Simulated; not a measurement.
# Ta3Sb: a trial structure relaxed, part 2 of 2

Where does Ta3Sb go from the start given, Li3N type (P6/mmm, No. 191)?

DFT PBE, scalar-relativistic, plane waves, PAW. Earlier steps stand in the parts before.

## 4. Full relaxation

The input, input.yaml:

```yaml
crystal:
  lattice:
    - [4.789607676, 0.0, 0.0]
    - [-2.394803838, 4.1479219216, 0.0]
    - [0.0, 0.0, 5.1901278142]
  atoms:
    - { symbol: Ta, position: [0.0, 0.0, 0.5] }
    - { symbol: Ta, position: [0.3333333333, 0.6666666667, 0.0] }
    - { symbol: Ta, position: [0.6666666667, 0.3333333333, 0.0] }
    - { symbol: Sb, position: [0.0, 0.0, 0.0] }
basis:
  ecutwfc: 420
kpoints:
  mp_grid: { grid: [12, 12, 10] }
hamiltonian:
  xc: pbe
scf:
  occupations: { method: gaussian, width: 0.1 }
output:
  forces: true
  stress: true
  eigenvalues: true
relax:
  adjacent_minimum: "off"
  f_tol: 0.01
  max_steps: 80
  cell: { stress_tol: 0.05 }
```

Started as:

```
$ dft run input.yaml --threads 1 --pin off --max-ram 2560MiB --backend cpu --events-out ev --progress --plain --runs-dir out
```

Standard output, shortened:

```text
Warning: RAYON_NUM_THREADS=1 ignored (pool sized by the plan → 1); use --threads N
[...]
Pseudopotentials: kind: paw
Pseudopotential: Ta, paw, valence charge 13, recommended cutoff 420 eV (normal), Ta.paw
Pseudopotential: Sb, paw, valence charge 15, recommended cutoff 420 eV (normal), Sb.paw
Functional definition: PBE
[...]
Crystal: 4 atoms, lattice volume = 103.112 Å³
Basis set: ecut = 420 eV, 2009 PW (Γ), exchange–correlation on 72×72×72 points (8 copies of the dense FFT grid, shifted against one another)
Bands: 33, of which v1, the nominal top of the filled ones, is band 27 counted from 1 (26 counted from 0)
Symmetry: 24 space group operations
Space group: P6/mmm (ITA 191), of the structure as read, at distance tolerance 4.7e-5 Å
k-points: 114 of 1440
[...]
SCF iter   1: F=—  HF=-36274.623297 eV  |F-HF|=—  |Δ(HF+E_count)|=         —  Δρ=9.95e-3  dr2=1.71e-1  ethr=1.77e-3  ⟨swp⟩=5.7  Hψ=15812  notcnv=0
[...]
  atom   4  Sb     0.00000000     0.00000000     0.00000000
[...]
--- Stress (GPa, compression-positive) ---
       -0.001833       0.000000       0.000000
       -0.000000      -0.001833       0.000000
        0.000000       0.000000      -0.001105
  P = ⅓ Tr σ = -0.0016 GPa (-0.016 kbar)
--- Band table (eV; the first three rows and the last of 114) ---
[...]
--- Relaxed structure (3 steps of the walk, 2 accepted, 1 SCFs on fresh bases) ---
  F+E_penalty+E_count = -36274.59939402 eV   max|allowed force component| = 8.789e-17 eV/Å   (the final SCF, on the basis selected at the relaxed cell)
  cell:  # Å, volume = 103.0655 Å³
    - [4.789794968177162, 0.0, 0.0]
    - [-2.394897484088581, 4.148084121360299, 0.0]
    - [0.0, 0.0, 5.187389554430803]
  atoms:
    - { symbol: Ta, position: [-1.4744600905360357e-35, -1.06404834500771e-35, 0.49999999999999994] }
    - { symbol: Ta, position: [0.33333333333333326, 0.6666666666666666, 0.0] }
    - { symbol: Ta, position: [0.6666666666666667, 0.3333333333333333, 0.0] }
    - { symbol: Sb, position: [1.9496697666899266e-36, 9.673166772797355e-37, 0.0] }
```

It took 90 s on 1 thread of Arm Neoverse V1, shared host; peak memory 0.57 GiB.

Relaxation path:

| step | energy from step 1 (eV/cell) | largest force component (eV/Å) | pressure (GPa) | volume (Å³) |
| --- | --- | --- | --- | --- |
| 1 | 0.0000 | 0.0000 | -0.04 | 103.11 |
| 2 | 0.0000 | 0.0000 | 0.07 | 102.99 |
| 3 | 0.0000 | 0.0000 | 0.00 | 103.07 |
| 4 | 0.0000 | 0.0000 | 0.00 | 103.07 |

Step 1 is the start. Step 4 repeats the geometry before it on a plane-wave basis chosen anew for that cell, so its energy need not be comparable with the rows above. Step 2 was tried and not accepted.

|  | before | after | change |
| --- | --- | --- | --- |
| a (Å) | 4.790 | 4.790 | 0.0 % |
| b (Å) | 4.790 | 4.790 | 0.0 % |
| c (Å) | 5.190 | 5.187 | -0.1 % |
| volume (Å³/atom) | 25.78 | 25.77 | 0.0 % |
| shortest distance (Å) | 2.595 | 2.594 | -0.1 % |
| space group (0.01 Å) | P6/mmm | P6/mmm | same |

Forces and stress were held to the start's 24 operations: a distortion of lower symmetry was not tested.

## 5. Results

This closing draws on all 2 parts. Changes of volume or cell count from the first structure of part 1.

Formation energies count from the elements, computed with the same settings in runs not shown here.

```
                          quantity                                                                       value
                              cell  a = 4.790 Å, b = 4.790 Å, c = 5.187 Å, α = 90.00°, β = 90.00°, γ = 120.00°
                       space group                                                            P6/mmm (No. 191)
                            volume                                                               25.77 Å³/atom
                   gap on the mesh                                                                none (metal)
formation energy from the elements                                                              +1.662 eV/atom
```

In words: The space group stayed P6/mmm, and from the first guess the volume went from 18.68 to 25.77 Å³/atom. The formation energy of +1.66 eV/atom is positive, so the elements lie lower than this structure; another structure of the compound can lie lower. The runs treat Sb, Ta without spin-orbit coupling.
